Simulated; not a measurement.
# BC5: one candidate of a structure search, part 3 of 4

The task: take a trial cell of BC5 to zero force and stress.

DFT PBE, scalar-relativistic, plane waves, PAW. Earlier steps stand in the parts before.

## (5) Another rough relaxation

The end of the coarse run is made exact in the group found at a tolerance of 0.06 Å and reduced to its primitive cell.

Contents of input.yaml:

```yaml
crystal:
  lattice:
    - [0.0, 2.9684004828, 2.9684004828]
    - [2.9684004828, 0.0, 2.9684004828]
    - [2.9684004828, 2.9684004828, 0.0]
  atoms:
    - { symbol: B, position: [0.0, 0.0, 0.0] }
    - { symbol: C, position: [0.5935165342, 0.5935165342, 0.5935165342] }
    - { symbol: C, position: [0.2194503973, 0.5935165342, 0.5935165342] }
    - { symbol: C, position: [0.5935165342, 0.5935165342, 0.2194503973] }
    - { symbol: C, position: [0.5935165342, 0.2194503973, 0.5935165342] }
    - { symbol: C, position: [0.25, 0.25, 0.25] }
basis:
  ecutwfc: 420
kpoints:
  mp_grid: { grid: [6, 6, 6] }
hamiltonian:
  xc: pbe
scf:
  occupations: { method: gaussian, width: 0.1 }
  lower_state_search: "off"
output:
  forces: true
  stress: true
  eigenvalues: true
relax:
  adjacent_minimum: "off"
  f_tol: 0.04
  max_steps: 70
  cell: { stress_tol: 0.4 }
```

Started as:

```console
$ dft run input.yaml --threads 1 --pin off --max-ram 2560MiB --backend cpu --events-out ev --progress --plain --runs-dir out
```

Standard output:

```text
Warning: RAYON_NUM_THREADS=1 ignored (pool sized by the plan → 1); use --threads N
Engine: dft, aarch64-unknown-linux-gnu
Pseudopotentials: kind: paw
Pseudopotential: B, paw, valence charge 3, recommended cutoff 420 eV (normal), B.paw
Pseudopotential: C, paw, valence charge 4, recommended cutoff 420 eV (normal), C.paw
Functional definition: PBE
  parameter kappa = 0.804
  parameter beta = 0.06672455060314922
  exchange = pbe_x(kappa = kappa, mu = beta*pi^2/3)
  correlation = pbe_c(beta = beta)
Crystal: 6 atoms, lattice volume = 52.312 Å³
Basis set: ecut = 420 eV, 965 PW (Γ), exchange–correlation on 60×60×60 points (8 copies of the dense FFT grid, shifted against one another)
Bands: 18, of which v1, the nominal top of the filled ones, is band 12 counted from 1 (11 counted from 0)
Symmetry: 24 space group operations
Space group: F-43m (ITA 216), of the structure as read, at distance tolerance 3.7e-5 Å
k-points: 16 of 216 (time reversal used)
Non-local potential: B, projectors of the file, l = 0: 2, l = 1: 2, l = 2: 1
Non-local potential: C, projectors of the file, l = 0: 2, l = 1: 2, l = 2: 1
PAW form: soft (Blöchl's): semilocal exchange-correlation on the pseudo side does not see the compensation charge
PAW one-centre angular grid: B, 110 points (default); XC on 64 Gauss nodes
PAW one-centre angular grid: C, 110 points (default); XC on 64 Gauss nodes
Initial density: superposition of atomic densities (neutral atoms: chi_scale 0, normalization atom), corrected by the library's trained network
Initial wavefunctions: pseudopotential atomic-orbital guess
Functional: x = pbe(κ = 0.804, μ = 0.2195149727645171), c = pbe(β = 0.06672455060314922)
SCF iter   1: F=—  HF=-1387.230513 eV  |F-HF|=—  |Δ(HF+E_count)|=         —  Δρ=2.34e-2  dr2=5.32e-1  ethr=1.77e-3  ⟨swp⟩=5.5  Hψ=1377  notcnv=0
preconditioner: auto → Kerker (q_TF=auto, 2.379 Å⁻¹)  [metal: Δε(μ)=0.042 eV  Ē_g=9.209 eV  σ=0.100 eV  W_gap=0.23  n_scr=14 (ndim 8)  ℏωp=24.6 eV  f_vac=0.000  D(μ)=3.83/eV (n_scr^D=50)]
SCF iter   2: F=—  HF=-1387.188944 eV  |F-HF|=—  |Δ(HF+E_count)|=   4.16e-2  Δρ=1.27e-2  dr2=1.58e-1  ethr=1.77e-3  ⟨swp⟩=1.0  Hψ=416  notcnv=0
SCF iter   3: F=—  HF=-1387.172432 eV  |F-HF|=—  |Δ(HF+E_count)|=   1.65e-2  Δρ=1.28e-3  dr2=8.45e-4  ethr=6.88e-4  ⟨swp⟩=2.0  Hψ=313  notcnv=0
SCF iter   4: F=—  HF=-1387.172319 eV  |F-HF|=—  |Δ(HF+E_count)|=   1.13e-4  Δρ=3.64e-4  dr2=7.59e-5  ethr=3.67e-6  ⟨swp⟩=2.3  Hψ=423  notcnv=0
SCF iter   5: F=—  HF=-1387.172328 eV  |F-HF|=—  |Δ(HF+E_count)|=   8.45e-6  Δρ=5.93e-5  dr2=2.64e-6  ethr=3.30e-7  ⟨swp⟩=2.6  Hψ=483  notcnv=0  defer=9
SCF iter   6: F=—  HF=-1387.172328 eV  |F-HF|=—  |Δ(HF+E_count)|=   1.44e-7  Δρ=3.11e-5  dr2=8.06e-7  ethr=1.15e-8  ⟨swp⟩=2.7  Hψ=439  notcnv=0  defer=9
SCF iter   7: F=-1387.172328 eV  HF=-1387.172328 eV  |F-HF|=1.91e-8  |Δ(HF+E_count)|=   8.66e-8  Δρ=6.12e-6  dr2=2.83e-8  ethr=4.35e-10  ⟨swp⟩=6.3  Hψ=1138  notcnv=0
SCF 1 converged in 7 iterations: F = -1387.172328 eV  dr2 = 2.83e-8
relax step   1: F+E_penalty+E_count = -1387.17232760 eV  Δ(F+E_penalty+E_count) = +0.000e0 eV  max|allowed force component| = 4.564e-2 eV/Å  Δτ_max = 0.0000 Å  P = -2.492 GPa  Ω = 52.312 Å³  (7 SCF iters, dr2 threshold 1.00e-7 eV, accepted)
Crystal: 6 atoms, lattice volume = 50.993 Å³
Initial density: handed on by an earlier stage of this run
Initial wavefunctions: those handed on with the density
iter 1 solved again at ethr=8.05e-6 eV; its pass at ethr=3.10e-3 eV (dr2=1.85e-3 eV) is discarded
SCF iter   1: F=—  HF=-1387.186370 eV  |F-HF|=—  |Δ(HF+E_count)|=         —  Δρ=1.38e-3  dr2=1.72e-3  ethr=8.05e-6  ⟨swp⟩=2.4  Hψ=1813  notcnv=0
preconditioner: auto → Kerker (q_TF=auto, 2.389 Å⁻¹)  [metal: Δε(μ)=0.018 eV  Ē_g=9.274 eV  σ=0.100 eV  W_gap=0.10  n_scr=14 (ndim 8)  ℏωp=24.9 eV  f_vac=0.000  D(μ)=4.52/eV (n_scr^D=58)]
SCF iter   2: F=—  HF=-1387.186181 eV  |F-HF|=—  |Δ(HF+E_count)|=   1.88e-4  Δρ=7.81e-4  dr2=5.59e-4  ethr=7.46e-6  ⟨swp⟩=1.0  Hψ=288  notcnv=0
SCF iter   3: F=—  HF=-1387.186080 eV  |F-HF|=—  |Δ(HF+E_count)|=   1.01e-4  Δρ=8.06e-5  dr2=4.56e-6  ethr=2.43e-6  ⟨swp⟩=2.0  Hψ=439  notcnv=0
iter 4 did not close the SCF: its close was put off for the readings that it lacked (scf_convergence_deferred on its scf_iter line)
SCF iter   4: F=-1387.186080 eV  HF=-1387.186080 eV  |F-HF|=4.53e-8  |Δ(HF+E_count)|=   3.58e-7  Δρ=1.89e-5  dr2=1.72e-7  ethr=1.98e-8  ⟨swp⟩=2.8  Hψ=458  notcnv=0
iter 5 did not close the SCF: its close was put off for the readings that it lacked (scf_convergence_deferred on its scf_iter line)
SCF iter   5: F=-1387.186080 eV  HF=-1387.186080 eV  |F-HF|=5.60e-10  |Δ(HF+E_count)|=   2.44e-8  Δρ=2.55e-6  dr2=3.57e-9  ethr=7.49e-10  ⟨swp⟩=1.3  Hψ=322  notcnv=0
SCF iter   6: F=-1387.186080 eV  HF=-1387.186080 eV  |F-HF|=6.59e-12  |Δ(HF+E_count)|=  6.31e-10  Δρ=5.93e-7  dr2=1.24e-10  ethr=1.55e-11  ⟨swp⟩=1.0  Hψ=823  notcnv=0
SCF 2 converged in 6 iterations: F = -1387.186080 eV  dr2 = 1.24e-10
relax step   2: F+E_penalty+E_count = -1387.18608022 eV  Δ(F+E_penalty+E_count) = -1.375e-2 eV  max|allowed force component| = 3.070e-2 eV/Å  Δτ_max = 0.0073 Å  P = -0.382 GPa  Ω = 50.993 Å³  energy of the carried Pulay correction = +3.626e-3 eV  (6 SCF iters, dr2 threshold 6.00e-7 eV, accepted)
Initial wavefunctions: pseudopotential atomic-orbital guess (no wavefunctions were taken with the density)
iter 1 solved again at ethr=7.95e-8 eV; its pass at ethr=3.10e-3 eV (dr2=1.83e-5 eV) is discarded
SCF iter   1: F=—  HF=-1387.183242 eV  |F-HF|=—  |Δ(HF+E_count)|=         —  Δρ=1.04e-4  dr2=9.15e-7  ethr=7.95e-8  ⟨swp⟩=3.3  Hψ=2156  notcnv=0
preconditioner: auto → Kerker (q_TF=auto, 2.389 Å⁻¹)  [metal: Δε(μ)=0.014 eV  Ē_g=9.265 eV  σ=0.100 eV  W_gap=0.08  n_scr=14 (ndim 8)  ℏωp=24.9 eV  f_vac=0.000  D(μ)=4.48/eV (n_scr^D=58)]
SCF iter   2: F=—  HF=-1387.183245 eV  |F-HF|=—  |Δ(HF+E_count)|=   3.50e-6  Δρ=5.55e-5  dr2=2.32e-7  ethr=3.98e-9  ⟨swp⟩=1.8  Hψ=382  notcnv=0
iter 3 did not close the SCF: its close was put off for the readings that it lacked (scf_convergence_deferred on its scf_iter line)
SCF iter   3: F=-1387.183246 eV  HF=-1387.183246 eV  |F-HF|=1.72e-9  |Δ(HF+E_count)|=   5.72e-7  Δρ=3.14e-6  dr2=1.11e-9  ethr=1.01e-9  ⟨swp⟩=2.1  Hψ=465  notcnv=0
iter 4 did not close the SCF: its close was put off for the readings that it lacked (scf_convergence_deferred on its scf_iter line)
SCF iter   4: F=-1387.183246 eV  HF=-1387.183246 eV  |F-HF|=1.32e-11  |Δ(HF+E_count)|=   1.96e-9  Δρ=4.45e-7  dr2=3.76e-11  ethr=4.83e-12  ⟨swp⟩=2.1  Hψ=471  notcnv=0
iter 5 did not close the SCF: its close was put off for the readings that it lacked (scf_convergence_deferred on its scf_iter line)
SCF iter   5: F=-1387.183246 eV  HF=-1387.183246 eV  |F-HF|=2.27e-13  |Δ(HF+E_count)|=  2.34e-11  Δρ=4.97e-8  dr2=1.33e-12  ethr=1.00e-12  ⟨swp⟩=1.1  Hψ=292  notcnv=0
SCF iter   6: F=-1387.183246 eV  HF=-1387.183246 eV  |F-HF|=2.27e-13  |Δ(HF+E_count)|=  4.55e-13  Δρ=1.21e-8  dr2=8.22e-14  ethr=1.00e-12  ⟨swp⟩=1.0  Hψ=640  notcnv=0
SCF 3 converged in 6 iterations: F = -1387.183246 eV  dr2 = 8.22e-14
relax step   3: F+E_penalty+E_count = -1387.18324563 eV  Δ(F+E_penalty+E_count) = +2.835e-3 eV  max|allowed force component| = 3.128e-2 eV/Å  Δτ_max = 0.0000 Å  P = -0.485 GPa  Ω = 50.993 Å³  stress off target by 4.85e-1 GPa  SCF on the basis re-selected at this cell (its energy is not comparable with the rows above)  (6 SCF iters)
basis re-selected at this cell: Δ(F+E_penalty+E_count) = +2.835e-3 eV, ΔP = -0.103 GPa vs the last step (what re-selecting the basis moved, of the pressure what is left beyond the Pulay correction that the steps carried, after the strain that the cell walked since its last selection, with what the two solves' SCF thresholds leave and, on support functions, any second-order correction that the steps lacked; it is no measure of the basis error at this ecutwfc). This SCF's stress stands 4.85e-1 GPa from its target on what of the cell is left free (relax.cell.stress_tol is 4.00e-1 GPa) and its largest allowed force component is 3.13e-2 eV/Å (relax.f_tol is 4.00e-2 eV/Å): not within both, so this SCF does not close the relaxation
Crystal: 6 atoms, lattice volume = 50.811 Å³
iter 1 solved again at ethr=8.50e-7 eV; its pass at ethr=3.10e-3 eV (dr2=1.96e-4 eV) is discarded
SCF iter   1: F=—  HF=-1387.184002 eV  |F-HF|=—  |Δ(HF+E_count)|=         —  Δρ=4.25e-4  dr2=1.92e-4  ethr=8.50e-7  ⟨swp⟩=1.0  Hψ=1572  notcnv=0
preconditioner: auto → Kerker (q_TF=auto, 2.391 Å⁻¹)  [metal: Δε(μ)=0.017 eV  Ē_g=9.289 eV  σ=0.100 eV  W_gap=0.09  n_scr=14 (ndim 8)  ℏωp=25.0 eV  f_vac=0.000  D(μ)=4.48/eV (n_scr^D=58)]
SCF iter   2: F=—  HF=-1387.183980 eV  |F-HF|=—  |Δ(HF+E_count)|=   2.19e-5  Δρ=2.45e-4  dr2=6.50e-5  ethr=8.33e-7  ⟨swp⟩=1.0  Hψ=288  notcnv=0
iter 3 did not close the SCF: its close was put off for the readings that it lacked (scf_convergence_deferred on its scf_iter line)
SCF iter   3: F=-1387.183967 eV  HF=-1387.183968 eV  |F-HF|=3.81e-7  |Δ(HF+E_count)|=   1.26e-5  Δρ=2.72e-5  dr2=5.85e-7  ethr=2.83e-7  ⟨swp⟩=2.0  Hψ=431  notcnv=0
iter 4 did not close the SCF: its close was put off for the readings that it lacked (scf_convergence_deferred on its scf_iter line)
SCF iter   4: F=-1387.183968 eV  HF=-1387.183968 eV  |F-HF|=4.08e-9  |Δ(HF+E_count)|=   1.83e-9  Δρ=6.49e-6  dr2=1.53e-8  ethr=2.55e-9  ⟨swp⟩=2.8  Hψ=467  notcnv=0
iter 5 did not close the SCF: its close was put off for the readings that it lacked (scf_convergence_deferred on its scf_iter line)
SCF iter   5: F=-1387.183968 eV  HF=-1387.183968 eV  |F-HF|=1.17e-9  |Δ(HF+E_count)|=  1.16e-10  Δρ=1.54e-6  dr2=1.75e-9  ethr=6.64e-11  ⟨swp⟩=2.7  Hψ=492  notcnv=0
SCF iter   6: F=-1387.183968 eV  HF=-1387.183968 eV  |F-HF|=1.59e-11  |Δ(HF+E_count)|=  4.02e-10  Δρ=3.86e-7  dr2=8.71e-11  ethr=7.62e-12  ⟨swp⟩=1.0  Hψ=809  notcnv=0
SCF 4 converged in 6 iterations: F = -1387.183968 eV  dr2 = 8.71e-11
relax step   4: F+E_penalty+E_count = -1387.18396751 eV  Δ(F+E_penalty+E_count) = -7.219e-4 eV  max|allowed force component| = 1.844e-2 eV/Å  Δτ_max = 0.0006 Å  P = -0.101 GPa  Ω = 50.811 Å³  energy of the carried Pulay correction = +4.834e-4 eV  (6 SCF iters, dr2 threshold 5.87e-7 eV, accepted)
iter 1 solved again at ethr=5.93e-8 eV; its pass at ethr=3.10e-3 eV (dr2=1.36e-5 eV) is discarded
SCF iter   1: F=—  HF=-1387.183106 eV  |F-HF|=—  |Δ(HF+E_count)|=         —  Δρ=3.13e-5  dr2=8.22e-8  ethr=5.93e-8  ⟨swp⟩=3.7  Hψ=2221  notcnv=0
preconditioner: auto → Kerker (q_TF=auto, 2.391 Å⁻¹)  [metal: Δε(μ)=0.015 eV  Ē_g=9.287 eV  σ=0.100 eV  W_gap=0.08  n_scr=14 (ndim 8)  ℏωp=25.0 eV  f_vac=0.000  D(μ)=4.46/eV (n_scr^D=58)]
SCF iter   2: F=—  HF=-1387.183104 eV  |F-HF|=—  |Δ(HF+E_count)|=   1.29e-6  Δρ=1.69e-5  dr2=2.26e-8  ethr=3.57e-10  ⟨swp⟩=2.2  Hψ=428  notcnv=0
iter 3 did not close the SCF: its close was put off for the readings that it lacked (scf_convergence_deferred on its scf_iter line)
SCF iter   3: F=-1387.183104 eV  HF=-1387.183104 eV  |F-HF|=4.14e-11  |Δ(HF+E_count)|=   4.99e-8  Δρ=6.98e-7  dr2=1.06e-10  ethr=9.83e-11  ⟨swp⟩=2.0  Hψ=459  notcnv=0
iter 4 did not close the SCF: its close was put off for the readings that it lacked (scf_convergence_deferred on its scf_iter line)
SCF iter   4: F=-1387.183104 eV  HF=-1387.183104 eV  |F-HF|=1.36e-12  |Δ(HF+E_count)|=  1.00e-10  Δρ=1.40e-7  dr2=6.27e-12  ethr=1.00e-12  ⟨swp⟩=2.1  Hψ=409  notcnv=0
iter 5 did not close the SCF: its close was put off for the readings that it lacked (scf_convergence_deferred on its scf_iter line)
SCF iter   5: F=-1387.183104 eV  HF=-1387.183104 eV  |F-HF|=2.27e-13  |Δ(HF+E_count)|=  1.59e-12  Δρ=1.86e-8  dr2=2.16e-13  ethr=1.00e-12  ⟨swp⟩=1.0  Hψ=288  notcnv=0
iter 6 did not close the SCF: its close was put off for the readings that it lacked (scf_convergence_deferred on its scf_iter line)
SCF iter   6: F=-1387.183104 eV  HF=-1387.183104 eV  |F-HF|=0.00e0  |Δ(HF+E_count)|=  6.82e-13  Δρ=7.58e-9  dr2=3.42e-14  ethr=1.00e-12  ⟨swp⟩=1.0  Hψ=288  notcnv=0
SCF iter   7: F=-1387.183104 eV  HF=-1387.183104 eV  |F-HF|=2.27e-13  |Δ(HF+E_count)|=    0.00e0  Δρ=1.73e-9  dr2=2.05e-15  ethr=1.00e-12  ⟨swp⟩=1.1  Hψ=643  notcnv=0
SCF 5 converged in 7 iterations: F = -1387.183104 eV  dr2 = 2.05e-15
relax step   5: F+E_penalty+E_count = -1387.18310439 eV  Δ(F+E_penalty+E_count) = +8.631e-4 eV  max|allowed force component| = 1.855e-2 eV/Å  Δτ_max = 0.0000 Å  P = -0.108 GPa  Ω = 50.811 Å³  stress off target by 1.08e-1 GPa  SCF on the basis re-selected at this cell (its energy is not comparable with the rows above)  (7 SCF iters)
basis re-selected at this cell: Δ(F+E_penalty+E_count) = +8.631e-4 eV, ΔP = -0.007 GPa vs the last step (what re-selecting the basis moved, of the pressure what is left beyond the Pulay correction that the steps carried, after the strain that the cell walked since its last selection, with what the two solves' SCF thresholds leave and, on support functions, any second-order correction that the steps lacked; it is no measure of the basis error at this ecutwfc). This SCF's stress stands 1.08e-1 GPa from its target on what of the cell is left free (relax.cell.stress_tol is 4.00e-1 GPa) and its largest allowed force component is 1.86e-2 eV/Å (relax.f_tol is 4.00e-2 eV/Å): within both
SCF converged after 7 iterations
Free energy (F): -1387.183104 eV
Harris-Foulkes:  -1387.183104 eV  (|F-HF|=2.27e-13)
Internal energy: -1387.160782 eV  (E = F + TS)
E sigma→0 (E₀):  -1387.171943 eV
Entropy (-TS):   -0.022322 eV (-3.720 meV/atom)
Fermi energy:    7.558462 eV
--- Per-component energies (eV) ---
  E_band       = 18.268237
  E_kinetic    = 444.909197
  E_local      = -478.230996  (includes V_loc(G=0)·N_el)
  E_nonlocal   = 156.200791
  E_hartree    = 121.359177
  E_xc         = -260.646346
  E_vxc        = -320.363733  (∫ρ·V_xc dr)
  E_paw        = -567.490556  (= ΣΔE_a)
  E_vpaw       = -26.965397  (= ΣTr[D̂ρ^β])
  E_aug_tail   = 0.000020  (compensation charges beyond the density's cutoff)
  E_ewald      = -803.262069
  E_smearing   = -0.022322  (= −TS)
  E_closure    = -0.000000  (closes the sum)
  Σ components = -1387.183104   (vs F -1387.183104, Δ=0.00e0)
--- Forces (eV/Å), atoms counted from 1 ---
  atom   1  B      0.00000000    -0.00000000     0.00000000
  atom   2  C     -0.01855215    -0.01855215    -0.01855215
  atom   3  C     -0.01855215     0.01855215     0.01855215
  atom   4  C      0.01855215     0.01855215    -0.01855215
  atom   5  C      0.01855215    -0.01855215     0.01855215
  atom   6  C      0.00000000    -0.00000000     0.00000000
  max |Σ_I F_I| component: 7.26e-16 eV/Å
--- Stress (GPa, compression-positive) ---
       -0.107975      -0.000000      -0.000000
       -0.000000      -0.107975       0.000000
       -0.000000      -0.000000      -0.107975
  P = ⅓ Tr σ = -0.1080 GPa (-1.080 kbar)
--- Band table (eV; the first three rows and the last of 16) ---
  k-point 0: bands = ["-13.0206", "-3.5434", "-1.0978", "-1.0978", "-1.0978", "2.0250", "3.8500", "3.8500", "3.8500", "5.4248", "5.4248", "6.9846", "7.4670", "7.4670", "7.4670", "11.7367", "11.7367", "11.7367"]
  k-point 1: bands = ["-12.9389", "-4.0476", "-1.1906", "-1.1906", "-0.8957", "1.6017", "3.9824", "3.9824", "4.8892", "5.0094", "5.0094", "6.1610", "8.4018", "8.4018", "8.6622", "11.3115", "11.6455", "11.6455"]
  k-point 2: bands = ["-12.7644", "-4.8074", "-1.3466", "-1.3466", "-1.2323", "2.4250", "3.4156", "3.4156", "4.6822", "5.9528", "5.9528", "6.9717", "8.6987", "9.0164", "9.0164", "11.6934", "11.6934", "11.8430"]
  k-point 15: bands = ["-12.5588", "-4.7826", "-2.9994", "-2.7437", "0.9437", "1.0214", "3.4757", "3.6944", "6.1733", "7.3280", "7.5213", "7.7090", "8.6747", "8.8710", "9.5634", "10.5566", "11.8475", "11.9674"]
--- Relaxed structure (3 steps of the walk, 3 accepted, 2 SCFs on fresh bases) ---
  F+E_penalty+E_count = -1387.18310439 eV   max|allowed force component| = 1.855e-2 eV/Å   (the final SCF, on the basis selected at the relaxed cell)
  cell:  # Å, volume = 50.8107 Å³
    - [-4.331066227961252e-34, 2.9397371620492225, 2.9397371620492225]
    - [2.9397371620492225, -2.038148813158237e-34, 2.9397371620492225]
    - [2.9397371620492225, 2.9397371620492225, 2.878885198586008e-33]
  atoms:
    - { symbol: B, position: [-3.47446911117979e-17, -3.465033539300309e-17, -3.473860364606919e-17] }
    - { symbol: C, position: [0.5942767181417592, 0.5942767181417592, 0.5942767181417592] }
    - { symbol: C, position: [0.2171698455747224, 0.5942767181417592, 0.5942767181417592] }
    - { symbol: C, position: [0.5942767181417592, 0.5942767181417592, 0.2171698455747224] }
    - { symbol: C, position: [0.5942767181417592, 0.2171698455747224, 0.5942767181417592] }
    - { symbol: C, position: [0.24999999999999997, 0.24999999999999997, 0.24999999999999997] }
```

Run time: 6.8 s. Hardware: 1 thread of Arm Neoverse V2, shared host; peak memory 0.3 GiB.

The steps of the relaxation:

```
step  energy from step 1 (eV/cell)  largest force component (eV/Å)  pressure (GPa)  volume (Å³)
   1                        0.0000                          0.0456           -2.49        52.31
   2                       -0.0138                          0.0307           -0.38        50.99
   3                       -0.0109                          0.0313           -0.48        50.99
   4                       -0.0116                          0.0184           -0.10        50.81
   5                       -0.0108                          0.0186           -0.11        50.81
```

Step 1 is the start. Steps 3, 5 each repeat the geometry before them on a plane-wave basis chosen anew, so the energy can jump there without any move.

Lengths and angles in the start's conventional setting:

|  | before | after | change |
| --- | --- | --- | --- |
| a (Å) | 5.937 | 5.879 | -1.0 % |
| b (Å) | 5.937 | 5.879 | -1.0 % |
| c (Å) | 5.937 | 5.879 | -1.0 % |
| volume (Å³/atom) | 8.72 | 8.47 | -2.9 % |
| shortest distance (Å) | 1.570 | 1.568 | -0.2 % |
| space group (0.01 Å) | F-43m | F-43m | same |

The run keeps the 24 symmetry operations of the start, so it could not have lowered the symmetry.

## (6) Spin check on a coarse mesh

Contents of input.yaml:

```yaml
crystal:
  lattice:
    - [0.0, 2.939737162, 2.939737162]
    - [2.939737162, 0.0, 2.939737162]
    - [2.939737162, 2.939737162, 0.0]
  atoms:
    - { symbol: B, position: [0.0, 0.0, 0.0] }
    - { symbol: C, position: [0.4057232819, 0.7828301544, 0.4057232819], spin: 1.0 }
    - { symbol: C, position: [0.4057232819, 0.4057232819, 0.7828301544], spin: 1.0 }
    - { symbol: C, position: [0.4057232819, 0.4057232819, 0.4057232819], spin: 1.0 }
    - { symbol: C, position: [0.7828301544, 0.4057232819, 0.4057232819], spin: 1.0 }
    - { symbol: C, position: [0.75, 0.75, 0.75], spin: 1.0 }
basis:
  ecutwfc: 420
kpoints:
  mp_grid: { grid: [6, 6, 6] }
hamiltonian:
  xc: pbe
scf:
  occupations: { method: gaussian, width: 0.1 }
  lower_state_search: "off"
output:
  forces: true
  stress: true
  eigenvalues: true
  populations: true
magnetization:
  spin_polarized: true
```

Started as:

```console
$ dft run input.yaml --threads 1 --pin off --max-ram 2560MiB --backend cpu --events-out ev --progress --plain --runs-dir out
```

Standard output, cut to the lines that bear on the results:

```text
[...]
SCF converged after 19 iterations
Magnetization: 0.0000 μB (11.5000 up, 11.5000 down)
Absolute magnetization: 0.0000 μB (∫|ρ↑−ρ↓|, with the PAW one-centre terms)
Spin contamination: 0.0000 ħ² per cell (⟨S²⟩ above its minimum at these occupations)
[...]
--- Löwdin populations: 6 sites ---
  site symbol       q [e]    m [muB]
     0      B      2.8477     0.0000
     1      C      4.0033     0.0000
     2      C      4.0033     0.0000
     3      C      4.0033     0.0000
     4      C      4.0033     0.0000
     5      C      3.9459    -0.0000
  spilling = 0.008406 (of n_electrons = 23.000000)
```

Wall time 5.9 s (1 thread of Arm Neoverse V2, shared host); peak memory 0.3 GiB.

Per atom:

```
atom  Löwdin electrons
  B1              2.85
  C2              4.00
  C3              4.00
  C4              4.00
  C5              4.00
  C6              3.95
```

The Löwdin counts miss 0.19 of the 23 electrons, which the atomic orbitals do not span, so they are no charges.

The same cell is solved with trial moments on C. The largest site moment that stays is 0.00 μB and the cell's total 0.00 μB. The workflow keeps spin only above 0.25 μB on a site, so the next run goes without spin.

(Part 3 of 4 ends here.)
